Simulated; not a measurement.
# NbAs: what a guessed cell relaxes into, part 2 of 3

Aim: relax a trial structure of NbAs and see where it ends.

DFT PBE, scalar-relativistic, plane waves, PAW. Earlier steps stand in the parts before.

## (3) Coarse relaxation

input.yaml reads:

```yaml
crystal:
  lattice:
    - [3.9173913, 0.0, 0.0]
    - [-1.95869565, 3.39256039, 0.0]
    - [0.0, 0.0, 12.53565217]
  atoms:
    - { symbol: Nb, position: [0.0, 0.0, 0.75] }
    - { symbol: Nb, position: [0.0, 0.0, 0.25] }
    - { symbol: As, position: [0.33333333, 0.66666667, 0.87] }
    - { symbol: As, position: [0.66666667, 0.33333333, 0.13] }
basis:
  ecutwfc: 420
kpoints:
  mp_grid: { grid: [6, 6, 2] }
hamiltonian:
  xc: pbe
scf:
  occupations: { method: gaussian, width: 0.1 }
  lower_state_search: "off"
output:
  forces: true
  stress: true
  eigenvalues: true
relax:
  adjacent_minimum: "off"
  f_tol: 0.04
  max_steps: 70
  cell: { stress_tol: 0.4 }
```

Launch:

```
> dft run input.yaml --threads 1 --pin off --max-ram 2048MiB --backend cpu --events-out ev --progress --plain --runs-dir out
```

Log:

```text
Warning: RAYON_NUM_THREADS=1 ignored (pool sized by the plan → 1); use --threads N
Engine: dft, x86_64-unknown-linux-gnu
Pseudopotentials: kind: paw
Pseudopotential: Nb, paw, valence charge 13, recommended cutoff 420 eV (normal), Nb.paw
Pseudopotential: As, paw, valence charge 15, recommended cutoff 420 eV (normal), As.paw
Functional definition: PBE
  parameter kappa = 0.804
  parameter beta = 0.06672455060314922
  exchange = pbe_x(kappa = kappa, mu = beta*pi^2/3)
  correlation = pbe_c(beta = beta)
Crystal: 4 atoms, lattice volume = 166.599 Å³
Basis set: ecut = 420 eV, 3281 PW (Γ), exchange–correlation on 54×54×180 points (8 copies of the dense FFT grid, shifted against one another)
Bands: 34, of which v1, the nominal top of the filled ones, is band 28 counted from 1 (27 counted from 0)
Symmetry: 12 space group operations
Space group: P-3m1 (ITA 164), of the structure as read, at distance tolerance 5.5e-5 Å
k-points: 14 of 72
Non-local potential: Nb, projectors of the file, l = 0: 3, l = 1: 2, l = 2: 2, l = 3: 1
Non-local potential: As, projectors of the file, l = 0: 2, l = 1: 2, l = 2: 3, l = 3: 1
PAW form: soft (Blöchl's): semilocal exchange-correlation on the pseudo side does not see the compensation charge
PAW one-centre angular grid: Nb, 590 points (default); XC on 64 Gauss nodes
PAW one-centre angular grid: As, 590 points (default); XC on 64 Gauss nodes
Initial density: superposition of atomic densities (neutral atoms: chi_scale 0, normalization atom), corrected by the library's trained network
Initial wavefunctions: pseudopotential atomic-orbital guess
Functional: x = pbe(κ = 0.804, μ = 0.2195149727645171), c = pbe(β = 0.06672455060314922)
SCF iter   1: F=—  HF=-18811.828453 eV  |F-HF|=—  |Δ(HF+E_count)|=         —  Δρ=4.99e-3  dr2=1.54e-1  ethr=1.77e-3  ⟨swp⟩=5.4  Hψ=1681  notcnv=0
preconditioner: auto → LDOS  [metal: Δε(μ)=0.071 eV  Ē_g=4.214 eV  σ=0.100 eV  W_gap=0.38  n_scr=38 (ndim 8)  ℏωp=12.9 eV  f_vac=0.224  D(μ)=6.71/eV (n_scr^D=52)  β→1.0]
SCF iter   2: F=—  HF=-18811.816782 eV  |F-HF|=—  |Δ(HF+E_count)|=   1.17e-2  Δρ=3.43e-3  dr2=4.83e-2  ethr=2.75e-4  ⟨swp⟩=2.0  Hψ=776  notcnv=0
SCF iter   3: F=—  HF=-18811.811808 eV  |F-HF|=—  |Δ(HF+E_count)|=   4.97e-3  Δρ=8.05e-4  dr2=4.65e-3  ethr=8.63e-5  ⟨swp⟩=2.0  Hψ=680  notcnv=0
SCF iter   4: F=—  HF=-18811.811436 eV  |F-HF|=—  |Δ(HF+E_count)|=   3.72e-4  Δρ=2.91e-4  dr2=2.03e-4  ethr=8.30e-6  ⟨swp⟩=2.1  Hψ=619  notcnv=0
SCF iter   5: F=—  HF=-18811.811412 eV  |F-HF|=—  |Δ(HF+E_count)|=   2.46e-5  Δρ=8.81e-5  dr2=2.80e-5  ethr=3.63e-7  ⟨swp⟩=2.3  Hψ=821  notcnv=0
SCF iter   6: F=—  HF=-18811.811401 eV  |F-HF|=—  |Δ(HF+E_count)|=   1.11e-5  Δρ=2.44e-5  dr2=1.47e-6  ethr=5.00e-8  ⟨swp⟩=2.0  Hψ=572  notcnv=0
SCF iter   7: F=—  HF=-18811.811402 eV  |F-HF|=—  |Δ(HF+E_count)|=   1.54e-6  Δρ=6.52e-6  dr2=1.19e-7  ethr=2.63e-9  ⟨swp⟩=2.0  Hψ=593  notcnv=0
SCF iter   8: F=-18811.811402 eV  HF=-18811.811402 eV  |F-HF|=1.08e-9  |Δ(HF+E_count)|=   8.12e-8  Δρ=1.98e-6  dr2=1.44e-8  ethr=1.79e-10  ⟨swp⟩=4.6  Hψ=1573  notcnv=0
SCF 1 converged in 8 iterations: F = -18811.811402 eV  dr2 = 1.44e-8
relax step   1: F+E_penalty+E_count = -18811.81140220 eV  Δ(F+E_penalty+E_count) = +0.000e0 eV  max|allowed force component| = 2.486e0 eV/Å  Δτ_max = 0.0000 Å  P = -10.720 GPa  Ω = 166.599 Å³  (8 SCF iters, dr2 threshold 1.00e-7 eV, accepted)
Crystal: 4 atoms, lattice volume = 149.305 Å³
Basis set: ecut = 420 eV, 2921 PW (Γ), exchange–correlation on 54×54×180 points (8 copies of the dense FFT grid, shifted against one another)
Initial density: handed on by an earlier stage of this run
Initial wavefunctions: those handed on with the density
iter 1 solved again at ethr=5.14e-4 eV; its pass at ethr=3.10e-3 eV (dr2=2.88e-1 eV) is discarded
SCF iter   1: F=—  HF=-18813.354966 eV  |F-HF|=—  |Δ(HF+E_count)|=         —  Δρ=1.53e-2  dr2=2.94e-1  ethr=5.14e-4  ⟨swp⟩=1.0  Hψ=2438  notcnv=0
preconditioner: auto → LDOS  [metal: Δε(μ)=0.134 eV  Ē_g=5.113 eV  σ=0.100 eV  W_gap=0.50  n_scr=38 (ndim 8)  ℏωp=13.6 eV  f_vac=0.248  D(μ)=1.16/eV (n_scr^D=4)  β→1.0]
SCF iter   2: F=—  HF=-18813.357930 eV  |F-HF|=—  |Δ(HF+E_count)|=   2.96e-3  Δρ=7.08e-3  dr2=1.75e-1  ethr=5.14e-4  ⟨swp⟩=3.0  Hψ=972  notcnv=0
preconditioner: auto → Resta (q_TF=auto, 2.317 Å⁻¹)  ε∞=8.5  [insulator: Δε(μ)=0.346 eV  Ē_g=4.947 eV  σ=0.100 eV  W_gap=0.98  n_scr=38 (ndim 8)  ℏωp=13.6 eV  f_vac=0.269  D(μ)=0.08/eV (n_scr^D=0)  ε∞_Penn≈8.5  β→0.5]
SCF iter   3: F=—  HF=-18813.296767 eV  |F-HF|=—  |Δ(HF+E_count)|=   6.12e-2  Δρ=2.83e-3  dr2=6.49e-3  ethr=3.13e-4  ⟨swp⟩=2.0  Hψ=974  notcnv=0  defer=6
SCF iter   4: F=—  HF=-18813.297933 eV  |F-HF|=—  |Δ(HF+E_count)|=   1.17e-3  Δρ=8.52e-4  dr2=1.64e-3  ethr=1.16e-5  ⟨swp⟩=2.4  Hψ=841  notcnv=0  defer=6
SCF iter   5: F=—  HF=-18813.297852 eV  |F-HF|=—  |Δ(HF+E_count)|=   8.11e-5  Δρ=2.26e-4  dr2=1.30e-4  ethr=2.93e-6  ⟨swp⟩=2.9  Hψ=768  notcnv=0  defer=6
SCF iter   6: F=—  HF=-18813.297955 eV  |F-HF|=—  |Δ(HF+E_count)|=   1.03e-4  Δρ=9.19e-5  dr2=2.35e-5  ethr=2.31e-7  ⟨swp⟩=3.0  Hψ=889  notcnv=0  defer=6
SCF iter   7: F=—  HF=-18813.297982 eV  |F-HF|=—  |Δ(HF+E_count)|=   2.72e-5  Δρ=3.23e-5  dr2=2.30e-6  ethr=4.19e-8  ⟨swp⟩=2.2  Hψ=838  notcnv=0  defer=6
SCF iter   8: F=-18813.297991 eV  HF=-18813.297990 eV  |F-HF|=1.10e-6  |Δ(HF+E_count)|=   8.53e-6  Δρ=9.08e-6  dr2=2.29e-7  ethr=7.14e-10  ⟨swp⟩=8.6  Hψ=2075  notcnv=0
SCF 2 converged in 8 iterations: F = -18813.297991 eV  dr2 = 2.29e-7
relax step   2: F+E_penalty+E_count = -18813.29799150 eV  Δ(F+E_penalty+E_count) = -1.487e0 eV  max|allowed force component| = 1.261e0 eV/Å  Δτ_max = 0.1903 Å  P = +0.576 GPa  Ω = 149.305 Å³  energy of the carried Pulay correction = +1.217e-3 eV  (8 SCF iters, dr2 threshold 4.00e-7 eV, accepted)
Crystal: 4 atoms, lattice volume = 136.986 Å³
Basis set: ecut = 420 eV, 2633 PW (Γ), exchange–correlation on 54×54×180 points (8 copies of the dense FFT grid, shifted against one another)
iter 1 solved again at ethr=5.62e-4 eV; its pass at ethr=3.10e-3 eV (dr2=3.15e-1 eV) is discarded
SCF iter   1: F=—  HF=-18813.699833 eV  |F-HF|=—  |Δ(HF+E_count)|=         —  Δρ=1.35e-2  dr2=3.21e-1  ethr=5.62e-4  ⟨swp⟩=1.0  Hψ=2324  notcnv=0
preconditioner: auto → LDOS  [insulator: Δε(μ)=0.180 eV  Ē_g=4.967 eV  σ=0.100 eV  W_gap=0.80  n_scr=38 (ndim 8)  ℏωp=14.2 eV  f_vac=0.216  D(μ)=2.10/eV (n_scr^D=6)  ε∞_Penn≈9.2  β→1.0]
SCF iter   2: F=—  HF=-18813.682099 eV  |F-HF|=—  |Δ(HF+E_count)|=   1.77e-2  Δρ=4.85e-3  dr2=1.41e-1  ethr=5.62e-4  ⟨swp⟩=2.1  Hψ=698  notcnv=0
SCF iter   3: F=—  HF=-18813.663329 eV  |F-HF|=—  |Δ(HF+E_count)|=   1.88e-2  Δρ=1.18e-3  dr2=5.73e-3  ethr=2.52e-4  ⟨swp⟩=2.0  Hψ=680  notcnv=0
SCF iter   4: F=—  HF=-18813.663327 eV  |F-HF|=—  |Δ(HF+E_count)|=   1.55e-6  Δρ=4.31e-4  dr2=6.42e-4  ethr=1.02e-5  ⟨swp⟩=2.0  Hψ=814  notcnv=0
SCF iter   5: F=—  HF=-18813.663208 eV  |F-HF|=—  |Δ(HF+E_count)|=   1.19e-4  Δρ=1.55e-4  dr2=6.01e-5  ethr=1.15e-6  ⟨swp⟩=2.0  Hψ=844  notcnv=0
SCF iter   6: F=—  HF=-18813.663228 eV  |F-HF|=—  |Δ(HF+E_count)|=   1.94e-5  Δρ=4.55e-5  dr2=4.04e-6  ethr=1.07e-7  ⟨swp⟩=2.0  Hψ=608  notcnv=0
SCF iter   7: F=-18813.663230 eV  HF=-18813.663230 eV  |F-HF|=4.83e-8  |Δ(HF+E_count)|=   2.32e-6  Δρ=1.43e-5  dr2=3.85e-7  ethr=7.14e-10  ⟨swp⟩=4.0  Hψ=1990  notcnv=0
SCF 3 converged in 7 iterations: F = -18813.663230 eV  dr2 = 3.85e-7
relax step   3: F+E_penalty+E_count = -18813.66323000 eV  Δ(F+E_penalty+E_count) = -3.652e-1 eV  max|allowed force component| = 7.573e-2 eV/Å  Δτ_max = 0.1920 Å  P = -1.867 GPa  Ω = 136.986 Å³  energy of the carried Pulay correction = +2.168e-3 eV  (7 SCF iters, dr2 threshold 4.00e-7 eV, accepted)
[... from here on, the SCF cycles and remarks between the steps are left out ...]
relax step   4: F+E_penalty+E_count = -18813.74197430 eV  Δ(F+E_penalty+E_count) = -7.874e-2 eV  max|allowed force component| = 3.829e-1 eV/Å  Δτ_max = 0.1945 Å  P = +1.167 GPa  Ω = 122.291 Å³  energy of the carried Pulay correction = +3.410e-3 eV  (7 SCF iters, dr2 threshold 4.00e-7 eV, accepted)
relax step   5: F+E_penalty+E_count = -18813.85857206 eV  Δ(F+E_penalty+E_count) = -1.166e-1 eV  max|allowed force component| = 5.306e-1 eV/Å  Δτ_max = 0.0646 Å  P = +0.669 GPa  Ω = 114.923 Å³  energy of the carried Pulay correction = +4.082e-3 eV  (6 SCF iters, dr2 threshold 4.00e-7 eV, accepted)
relax step   6: F+E_penalty+E_count = -18814.06911470 eV  Δ(F+E_penalty+E_count) = -2.105e-1 eV  max|allowed force component| = 5.373e-1 eV/Å  Δτ_max = 0.0935 Å  P = -1.496 GPa  Ω = 108.776 Å³  energy of the carried Pulay correction = +4.670e-3 eV  (6 SCF iters, dr2 threshold 4.00e-7 eV, accepted)
relax step   7: F+E_penalty+E_count = -18814.40127380 eV  Δ(F+E_penalty+E_count) = -3.322e-1 eV  max|allowed force component| = 1.135e0 eV/Å  Δτ_max = 0.1439 Å  P = -0.363 GPa  Ω = 98.587 Å³  energy of the carried Pulay correction = +5.703e-3 eV  (8 SCF iters, dr2 threshold 4.00e-7 eV, accepted)
relax step   8: F+E_penalty+E_count = -18814.93554965 eV  Δ(F+E_penalty+E_count) = -5.343e-1 eV  max|allowed force component| = 1.771e0 eV/Å  Δτ_max = 0.1945 Å  P = +0.246 GPa  Ω = 89.576 Å³  energy of the carried Pulay correction = +6.683e-3 eV  (7 SCF iters, dr2 threshold 4.00e-7 eV, accepted)
relax step   9: F+E_penalty+E_count = -18815.48460775 eV  Δ(F+E_penalty+E_count) = -5.491e-1 eV  max|allowed force component| = 1.618e0 eV/Å  Δτ_max = 0.1943 Å  P = +0.274 GPa  Ω = 83.445 Å³  energy of the carried Pulay correction = +7.388e-3 eV  (7 SCF iters, dr2 threshold 4.00e-7 eV, accepted)
relax step  10: F+E_penalty+E_count = -18815.96757293 eV  Δ(F+E_penalty+E_count) = -4.830e-1 eV  max|allowed force component| = 1.071e0 eV/Å  Δτ_max = 0.1947 Å  P = +0.354 GPa  Ω = 79.547 Å³  energy of the carried Pulay correction = +7.852e-3 eV  (7 SCF iters, dr2 threshold 4.00e-7 eV, accepted)
relax step  11: F+E_penalty+E_count = -18816.07941614 eV  Δ(F+E_penalty+E_count) = -1.118e-1 eV  max|allowed force component| = 4.604e-1 eV/Å  Δτ_max = 0.1933 Å  P = +3.137 GPa  Ω = 77.343 Å³  energy of the carried Pulay correction = +8.121e-3 eV  (8 SCF iters, dr2 threshold 4.00e-7 eV, accepted)
relax step  12: F+E_penalty+E_count = -18816.10883883 eV  Δ(F+E_penalty+E_count) = -2.942e-2 eV  max|allowed force component| = 3.724e-1 eV/Å  Δτ_max = 0.0145 Å  P = +1.859 GPa  Ω = 77.471 Å³  energy of the carried Pulay correction = +8.105e-3 eV  (6 SCF iters, dr2 threshold 4.00e-7 eV, accepted)
relax step  13: F+E_penalty+E_count = -18816.13214202 eV  Δ(F+E_penalty+E_count) = -2.330e-2 eV  max|allowed force component| = 2.177e-1 eV/Å  Δτ_max = 0.0322 Å  P = -0.321 GPa  Ω = 79.617 Å³  energy of the carried Pulay correction = +7.844e-3 eV  (7 SCF iters, dr2 threshold 4.00e-7 eV, accepted)
relax step  14: F+E_penalty+E_count = -18816.13039861 eV  Δ(F+E_penalty+E_count) = +1.743e-3 eV  max|allowed force component| = 2.904e-1 eV/Å  Δτ_max = 0.0424 Å  P = +1.205 GPa  Ω = 79.927 Å³  energy of the carried Pulay correction = +7.807e-3 eV  (6 SCF iters, dr2 threshold 4.00e-7 eV, rejected (line search))
relax step  15: F+E_penalty+E_count = -18816.13691288 eV  Δ(F+E_penalty+E_count) = -4.771e-3 eV  max|allowed force component| = 3.295e-2 eV/Å  Δτ_max = 0.0206 Å  P = -0.011 GPa  Ω = 80.044 Å³  energy of the carried Pulay correction = +7.792e-3 eV  (7 SCF iters, accepted)
Basis set: ecut = 420 eV, 1577 PW (Γ), exchange–correlation on 48×48×120 points (8 copies of the dense FFT grid, shifted against one another)
Initial wavefunctions: pseudopotential atomic-orbital guess (no wavefunctions were taken with the density)
iter 1 solved again at ethr=3.08e-8 eV; its pass at ethr=3.10e-3 eV (dr2=1.72e-5 eV) is discarded
SCF iter   1: F=—  HF=-18816.133963 eV  |F-HF|=—  |Δ(HF+E_count)|=         —  Δρ=2.72e-4  dr2=6.87e-6  ethr=3.08e-8  ⟨swp⟩=3.6  Hψ=3230  notcnv=0
preconditioner: auto → Resta (q_TF=auto, 2.571 Å⁻¹)  ε∞=10.8  [insulator: Δε(μ)=0.161 eV  Ē_g=5.916 eV  σ=0.100 eV  W_gap=0.72  n_scr=24 (ndim 8)  ℏωp=18.6 eV  f_vac=0.000  D(μ)=1.78/eV (n_scr^D=4)  ε∞_Penn≈10.8]
SCF iter   2: F=—  HF=-18816.133974 eV  |F-HF|=—  |Δ(HF+E_count)|=   1.07e-5  Δρ=1.47e-4  dr2=2.56e-6  ethr=1.23e-8  ⟨swp⟩=2.0  Hψ=728  notcnv=0
SCF iter   3: F=—  HF=-18816.133981 eV  |F-HF|=—  |Δ(HF+E_count)|=   7.02e-6  Δρ=4.47e-5  dr2=2.98e-7  ethr=4.57e-9  ⟨swp⟩=2.0  Hψ=611  notcnv=0
SCF iter   4: F=—  HF=-18816.133981 eV  |F-HF|=—  |Δ(HF+E_count)|=   3.64e-7  Δρ=5.30e-6  dr2=1.38e-8  ethr=5.32e-10  ⟨swp⟩=2.2  Hψ=876  notcnv=0
iter 5 did not close the SCF: its close was put off for the readings that it lacked (scf_convergence_deferred on its scf_iter line)
SCF iter   5: F=-18816.133981 eV  HF=-18816.133981 eV  |F-HF|=3.60e-10  |Δ(HF+E_count)|=   3.53e-9  Δρ=8.86e-7  dr2=5.17e-10  ethr=2.46e-11  ⟨swp⟩=3.0  Hψ=842  notcnv=0
SCF iter   6: F=-18816.133981 eV  HF=-18816.133981 eV  |F-HF|=3.64e-12  |Δ(HF+E_count)|=  1.24e-10  Δρ=1.23e-7  dr2=2.15e-11  ethr=1.00e-12  ⟨swp⟩=2.0  Hψ=1485  notcnv=0
SCF 16 converged in 6 iterations: F = -18816.133981 eV  dr2 = 2.15e-11
relax step  16: F+E_penalty+E_count = -18816.13398137 eV  Δ(F+E_penalty+E_count) = +2.932e-3 eV  max|allowed force component| = 3.260e-2 eV/Å  Δτ_max = 0.0000 Å  P = -0.023 GPa  Ω = 80.044 Å³  stress off target by 7.98e-2 GPa  SCF on the basis re-selected at this cell (its energy is not comparable with the rows above)  (6 SCF iters)
basis re-selected at this cell: Δ(F+E_penalty+E_count) = +2.932e-3 eV, ΔP = -0.012 GPa vs the last step (what re-selecting the basis moved, of the pressure what is left beyond the Pulay correction that the steps carried, after the strain that the cell walked since its last selection, with what the two solves' SCF thresholds leave and, on support functions, any second-order correction that the steps lacked; it is no measure of the basis error at this ecutwfc). The dense FFT grid was sized anew with the basis: this SCF ran on 24×24×60 points, the steps before it on 27×27×90, so part of this shift can come from that change (see relax.cell in the input reference). This SCF's stress stands 7.98e-2 GPa from its target on what of the cell is left free (relax.cell.stress_tol is 4.00e-1 GPa) and its largest allowed force component is 3.26e-2 eV/Å (relax.f_tol is 4.00e-2 eV/Å): within both
SCF converged after 6 iterations
Free energy (F): -18816.133981 eV
Harris-Foulkes:  -18816.133981 eV  (|F-HF|=3.64e-12)
Internal energy: -18816.125082 eV  (E = F + TS)
E sigma→0 (E₀):  -18816.129532 eV
Entropy (-TS):   -0.008899 eV (-2.225 meV/atom)
Fermi energy:    13.355790 eV
--- Per-component energies (eV) ---
  E_band       = -617.536364
  E_kinetic    = 994.252303
  E_local      = -4926.054052  (includes V_loc(G=0)·N_el)
  E_nonlocal   = -1099.589967
  E_hartree    = 2373.968670
  E_xc         = -508.690670
  E_vxc        = -583.379145  (∫ρ·V_xc dr)
  E_paw        = -9817.242979  (= ΣΔE_a)
  E_vpaw       = 249.297051  (= ΣTr[D̂ρ^β])
  E_aug_tail   = 0.000030  (compensation charges beyond the density's cutoff)
  E_ewald      = -5832.768417
  E_smearing   = -0.008899  (= −TS)
  E_closure    = -0.000000  (closes the sum)
  Σ components = -18816.133981   (vs F -18816.133981, Δ=0.00e0)
--- Forces (eV/Å), atoms counted from 1 ---
  atom   1  Nb    -0.00000000     0.00000000     0.03259906
  atom   2  Nb     0.00000000    -0.00000000    -0.03259906
  atom   3  As    -0.00000000     0.00000000    -0.02508085
  atom   4  As     0.00000000    -0.00000000     0.02508085
  max |Σ_I F_I| component: 6.94e-18 eV/Å
--- Stress (GPa, compression-positive) ---
        0.005346       0.000000      -0.000000
       -0.000000       0.005346       0.000000
       -0.000000       0.000000      -0.079821
  P = ⅓ Tr σ = -0.0230 GPa (-0.230 kbar)
--- Band table (eV; the first three rows and the last of 14) ---
  k-point 0: bands = ["-41.3740", "-41.1918", "-21.7719", "-21.7719", "-21.7676", "-21.7676", "-21.7441", "-21.7441", "-21.7407", "-21.7407", "-21.7338", "-21.7335", "-18.0656", "-17.2569", "-17.2569", "-17.1205", "-17.1205", "-16.9043", "0.8197", "2.4535", "7.8472", "10.8035", "12.0997", "12.5680", "12.6402", "12.6402", "12.8735", "12.8735", "14.0117", "14.0117", "15.3362", "15.3362", "16.9850", "17.9830"]
  k-point 1: bands = ["-41.3740", "-41.1918", "-21.7720", "-21.7720", "-21.7676", "-21.7676", "-21.7442", "-21.7442", "-21.7406", "-21.7406", "-21.7338", "-21.7335", "-18.0652", "-17.2570", "-17.2570", "-17.1205", "-17.1205", "-16.9048", "0.8977", "2.3069", "8.5832", "9.3816", "12.2120", "12.7087", "12.7087", "12.8028", "12.8028", "13.9113", "14.0129", "14.0129", "15.3416", "15.3416", "16.1547", "17.6481"]
  k-point 2: bands = ["-41.3647", "-41.1829", "-21.7723", "-21.7695", "-21.7685", "-21.7643", "-21.7463", "-21.7451", "-21.7425", "-21.7402", "-21.7322", "-21.7312", "-18.0448", "-17.3527", "-17.2786", "-17.2113", "-17.1409", "-16.8857", "1.2160", "2.7677", "8.4304", "10.9118", "11.3158", "11.8333", "12.2080", "12.6218", "12.8428", "13.1142", "14.0718", "14.2023", "14.9597", "15.3171", "15.7205", "17.1691"]
  k-point 13: bands = ["-41.3319", "-41.1516", "-21.7697", "-21.7647", "-21.7636", "-21.7636", "-21.7487", "-21.7480", "-21.7480", "-21.7399", "-21.7265", "-21.7265", "-17.9708", "-17.5189", "-17.5189", "-17.3626", "-17.3626", "-16.8272", "3.7441", "3.7441", "9.2278", "9.2278", "9.8434", "10.4279", "11.4527", "11.4527", "12.1781", "12.1781", "14.5692", "14.7507", "14.7507", "15.8585", "15.8585", "17.2246"]
--- Relaxed structure (15 steps of the walk, 14 accepted, 1 SCFs on fresh bases) ---
  F+E_penalty+E_count = -18816.13398137 eV   max|allowed force component| = 3.260e-2 eV/Å   (the final SCF, on the basis selected at the relaxed cell)
  cell:  # Å, volume = 80.0444 Å³
    - [3.311373212203048, 3.656360550876273e-34, 7.312721101752546e-34]
    - [-1.655686606101524, 2.8677333231791184, -9.706814366327274e-33]
    - [-2.3400707517940736e-33, -4.0951238156396254e-32, 8.429156640823868]
  atoms:
    - { symbol: Nb, position: [-3.859308944433628e-32, -8.399123823609069e-32, 0.6510321825066404] }
    - { symbol: Nb, position: [4.6410527052932195e-32, 8.578656470218171e-32, 0.34896781749335987] }
    - { symbol: As, position: [0.3333333333333334, 0.6666666666666669, 0.8531664084144246] }
    - { symbol: As, position: [0.6666666666666667, 0.3333333333333334, 0.14683359158557552] }
```

It took 35 s on 1 thread of AMD EPYC 9R14 (Zen 4), shared host; peak memory 0.52 GiB.

Relaxation path:

```
step  E - E(step 1) (eV/cell)  largest force component (eV/Å)  pressure (GPa)  volume (Å³)
   1                   0.0000                          2.4859          -10.72       166.60
   2                  -1.4866                          1.2606            0.58       149.31
   3                  -1.8518                          0.0757           -1.87       136.99
   4                  -1.9306                          0.3829            1.17       122.29
   5                  -2.0472                          0.5306            0.67       114.92
   6                  -2.2577                          0.5373           -1.50       108.78
   7                  -2.5899                          1.1351           -0.36        98.59
   8                  -3.1241                          1.7705            0.25        89.58
   9                  -3.6732                          1.6176            0.27        83.44
  10                  -4.1562                          1.0714            0.35        79.55
  11                  -4.2680                          0.4604            3.14        77.34
  12                  -4.2974                          0.3724            1.86        77.47
  13                  -4.3207                          0.2177           -0.32        79.62
  14                  -4.3190                          0.2904            1.20        79.93
  15                  -4.3255                          0.0330           -0.01        80.04
  16                  -4.3226                          0.0326           -0.02        80.04
```

Step 1 is the start. Step 16 repeats the geometry before it on a plane-wave basis chosen anew for that cell, so its energy need not be comparable with the rows above. Step 14 was tried and not accepted.

|  | before | after | change |
| --- | --- | --- | --- |
| a (Å) | 3.917 | 3.311 | -15.5 % |
| b (Å) | 3.917 | 3.311 | -15.5 % |
| c (Å) | 12.536 | 8.429 | -32.8 % |
| volume (Å³/atom) | 41.65 | 20.01 | -52.0 % |
| shortest distance (Å) | 2.716 | 2.546 | -6.3 % |
| space group (0.01 Å) | P-3m1 | P-3m1 | same |

Forces and stress were held to the start's 12 operations: a distortion of lower symmetry was not tested.

[end of part 2 of 3]
